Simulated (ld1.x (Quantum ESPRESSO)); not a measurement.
# Pseudopotential generation for lutetium: RRKJ, PBE

Task: generate the file, and judge it by its errors in other configurations, its logarithmic derivatives, its ghosts and its cutoff.

The numbers are computed with ld1.x (Quantum ESPRESSO) 7.5 (PBE, scalar-relativistic, spin-unpolarised reference atom).

## Step 1: Settings

The settings as typed:

```
element                 : lutetium (Lu, Z = 71)
type                    : norm-conserving RRKJ (Kleinman–Bylander form)
frozen core             : [Xe]
valence charge          : 17
reference configuration : 4f14 5d1 6s1 6p0 (charge +1)
partial waves           : 6s (bound): rc 2.95 bohr; 6p (bound, empty): rc 3.25 bohr; 4f (bound): rc 0.95 bohr; 5d (bound): rc 3.15 bohr
local potential         : the d channel
core correction         : not asked for
```

The nodes and maxima of the atom's own shells, from an earlier all-electron run, set the scale for the radii.

All-electron outer shells of the reference configuration (PBE, scalar-relativistic, ld1.x):

```tsv
shell	level (eV)	outermost node (bohr)	outermost maximum (bohr)
5s	-67.77	0.57	1.04
5p	-38.38	0.61	1.19
4f	-16.33	–	0.47
6s	-10.21	1.41	2.93
5d	-7.87	0.68	1.80
6p	-6.02	1.71	3.81
```

## Step 2: Generating the potential

Contents of Lu.in:

```
 &input
   title='Lu', zed=71., rel=1, dft='PBE', iswitch=3,
   config='[Xe] 4f14 5d1 6s1 6p0',
   nld=4, rlderiv=3.55, eminld=-3.0, emaxld=5.0, deld=0.02
 /
 &inputp
   pseudotype=2, tm=.false., rho0=0.005, lloc=2,
   nlcc=.false.,
   file_pseudopw='Lu.UPF', file_wfcaegen='ae.wfc', file_wfcncgen='nc.wfc', file_beta='beta', file_chi='chi'
 /
4
6S  1  0   1.00   0.00  2.95  2.95  0.0
6P  2  1   0.00   0.00  3.25  3.25  0.0
4F  4  3  14.00   0.00  0.95  0.95  0.0
5D  3  2   1.00   0.00  3.15  3.15  0.0
 &test
   configts(1)='4f14 5d1 6s1 6p0'
 /
```

Command:

```
$ ld1.x < Lu.in > Lu.out
```

The output, Lu.out (without the banner and most projector matrices):

```text
     Program LD1 v.7.5
     --------------------------- All-electron run ----------------------------

     Lu
     scalar relativistic calculation

     atomic number is 71.00
     dft =PBE   lsd =0 sic =0 latt =0  beta=0.20 tr2=1.0E-14
     Exchange-correlation= PBE
                           (   1   4   3   4   0   0   0)
     mesh =1271 r(mesh) = 100.71756 a.u. xmin = -7.00 dx = 0.01250
     1 Ry =  13.60569312 eV, c = 137.03599908

     n l     nl                  e(Ry)          e(Ha)          e(eV)
     1 0     1S 1( 2.00)     -4649.0323     -2324.5162    -63253.3072
     2 0     2S 1( 2.00)      -791.7780      -395.8890    -10772.6889
     2 1     2P 1( 6.00)      -696.5485      -348.2742     -9477.0251
     3 0     3S 1( 2.00)      -179.8163       -89.9082     -2446.5260
     3 1     3P 1( 6.00)      -151.2443       -75.6222     -2057.7842
     4 0     4S 1( 2.00)       -36.1918       -18.0959      -492.4145
     4 1     4P 1( 6.00)       -26.8187       -13.4093      -364.8865
     3 2     3D 1(10.00)      -116.9684       -58.4842     -1591.4358
     5 0     5S 1( 2.00)        -4.9812        -2.4906       -67.7721
     5 1     5P 1( 6.00)        -2.8206        -1.4103       -38.3758
     4 2     4D 1(10.00)       -14.5985        -7.2992      -198.6227
     4 3     4F 1(14.00)        -1.2002        -0.6001       -16.3292
     5 2     5D 1( 1.00)        -0.5784        -0.2892        -7.8692
     6 0     6S 1( 1.00)        -0.7504        -0.3752       -10.2101
     6 1     6P 1( 0.00)        -0.4422        -0.2211        -6.0167

     final scf error:  1.1E-15 reached in  30 iterations

     Etot =  -29126.156336 Ry,  -14563.078168 Ha, -396281.544964 eV

     Ekin =   31830.404487 Ry,   15915.202243 Ha,  433074.715424 eV
     Encl =  -71745.571563 Ry,  -35872.785782 Ha, -976148.229620 eV
     Eh   =   11388.995447 Ry,    5694.497724 Ha,  154955.177036 eV
     Exc  =    -599.984707 Ry,    -299.992354 Ha,   -8163.207804 eV

     normalization and overlap integrals

     s(1S/1S) =  1.000000  <r> =   0.0193  <r2> =    0.0005  r(max) =   0.0121
     s(2S/2S) =  1.000000  <r> =   0.0818  <r2> =    0.0079  r(max) =   0.0689
     s(2P/2P) =  1.000000  <r> =   0.0729  <r2> =    0.0065  r(max) =   0.0564
     s(3S/3S) =  1.000000  <r> =   0.2126  <r2> =    0.0517  r(max) =   0.1969
     s(3P/3P) =  1.000000  <r> =   0.2123  <r2> =    0.0523  r(max) =   0.1920
     s(4S/4S) =  1.000000  <r> =   0.4779  <r2> =    0.2579  r(max) =   0.4437
     s(4P/4P) =  1.000000  <r> =   0.5078  <r2> =    0.2935  r(max) =   0.4664
     s(3D/3D) =  1.000000  <r> =   0.1925  <r2> =    0.0434  r(max) =   0.1572
     s(5S/5S) =  1.000000  <r> =   1.1713  <r2> =    1.5454  r(max) =   1.0380
     s(5P/5P) =  1.000000  <r> =   1.3930  <r2> =    2.2107  r(max) =   1.1910
     s(4D/4D) =  1.000000  <r> =   0.5475  <r2> =    0.3481  r(max) =   0.4782
     s(4F/4F) =  1.000000  <r> =   0.7237  <r2> =    0.6975  r(max) =   0.4664
     s(5D/5D) =  1.000000  <r> =   2.5014  <r2> =    7.6034  r(max) =   1.7992
     s(6S/6S) =  1.000000  <r> =   3.3570  <r2> =   12.7091  r(max) =   2.9295
     s(6P/6P) =  1.000000  <r> =   4.4197  <r2> =   22.0641  r(max) =   3.8088

     ------------------------ End of All-electron run ------------------------

     --------------------- Generating NC pseudopotential ---------------------

      Generating local pot.: lloc=2, matching radius rcloc =   3.1500

      Wfc   6S  rcut= 2.966  Estimated cut-off energy=        5.08 Ry
      Using 4 Bessel functions for this wfc, rho(0) = 0.005
      This function has    0 nodes for 0 < r <    2.966

      Wfc   6P  rcut= 3.278  Estimated cut-off energy=       15.89 Ry
      This function has    0 nodes for 0 < r <    3.278

      Wfc   4F  rcut= 0.939  Estimated cut-off energy=      335.95 Ry
      This function has    0 nodes for 0 < r <    0.939

     ------------------- End of pseudopotential generation -------------------

     [... the all-electron block is printed once more ...]


     Computing logarithmic derivative in   3.55583

       Warning: n=4, l=3 expected 0 nodes, found 1
       Setting wfc to zero for this iteration
       (This warning will only be printed once per wavefunction)

     Computing logarithmic derivative in   3.55583
     Computing the partial wave expansion
     R is outside the sphere for l=    0 j= 0.00
     R is outside the sphere for l=    1 j= 0.00
       no projector for channel:   2
     R is outside the sphere for l=    3 j= 0.00

     ---------------------- Testing the pseudopotential ----------------------

     Lu
     scalar relativistic calculation

     atomic number is 71.00   valence charge is 17.00
     dft =PBE   lsd =0 sic =0 latt =0  beta=0.20 tr2=1.0E-14
     mesh =1271 r(mesh) = 100.71756 xmin = -7.00 dx = 0.01250

     n l     nl             e AE (Ry)        e PS (Ry)    De AE-PS (Ry)
     4 3     4F   1(14.00)       -1.20018       -1.20018        0.00000
     3 2     5D   1( 1.00)       -0.57837       -0.57838        0.00000
     1 0     6S   1( 1.00)       -0.75043       -0.75043        0.00000
     2 1     6P   1( 0.00)       -0.44222       -0.44222        0.00000

     eps = 4.3E-15  iter = 27

     Etot =  -29126.156336 Ry,  -14563.078168 Ha, -396281.544964 eV
     Etotps =  -272.631169 Ry,    -136.315585 Ha,   -3709.336023 eV

     Ekin =     584.418078 Ry,     292.209039 Ha,    7951.413023 eV
     Encl =    -591.709206 Ry,    -295.854603 Ha,   -8050.613875 eV
     Ehrt =     264.464244 Ry,     132.232122 Ha,    3598.219343 eV
     Ecxc =     -33.604176 Ry,     -16.802088 Ha,    -457.208104 eV
     Epseu=    -496.200109 Ry,    -248.100054 Ha,   -6751.146410 eV

     ---------------------- End of pseudopotential test ----------------------
```

It took 5.5 s on 1 thread of Neoverse-V1, shared host. This counts the later configuration tests of the new file too.

Partial waves on a coarse radial grid (AE all-electron, PS pseudo):

```
r (bohr)    6p AE   6p PS    5d AE   5d PS
   0.163  -0.0910  0.0010   0.1327  0.0027
   0.325   0.1071  0.0041  -0.2033  0.0205
   0.488   0.0997  0.0096  -0.2324  0.0647
   0.650  -0.0497  0.0180  -0.0464  0.1383
   0.813  -0.1764  0.0299   0.1716  0.2374
   0.975  -0.2350  0.0456   0.3513  0.3491
   1.138  -0.2336  0.0657   0.4825  0.4594
   1.300  -0.1907  0.0902   0.5689  0.5527
   1.463  -0.1228  0.1193   0.6210  0.6209
   1.625  -0.0435  0.1524   0.6470  0.6603
   1.788   0.0397  0.1892   0.6546  0.6741
   1.950   0.1203  0.2285   0.6493  0.6681
   2.113   0.1962  0.2698   0.6351  0.6492
   2.275   0.2645  0.3113   0.6150  0.6235
   2.438   0.3253  0.3525   0.5909  0.5949
   2.600   0.3774  0.3915   0.5645  0.5659
   2.763   0.4218  0.4278   0.5366  0.5368
   2.925   0.4580  0.4599   0.5081  0.5082
   3.088   0.4870  0.4873   0.4794  0.4794
   3.250   0.5088  0.5089   0.4509  0.4509
   3.413   0.5244  0.5244   0.4227  0.4227
   3.575   0.5341  0.5341   0.3953  0.3953
   3.738   0.5385  0.5385   0.3686  0.3686
   3.900   0.5383  0.5383   0.3430  0.3430
   4.063   0.5342  0.5342   0.3183  0.3183
   4.225   0.5267  0.5267   0.2950  0.2950
```

[end of part 1 of 2]
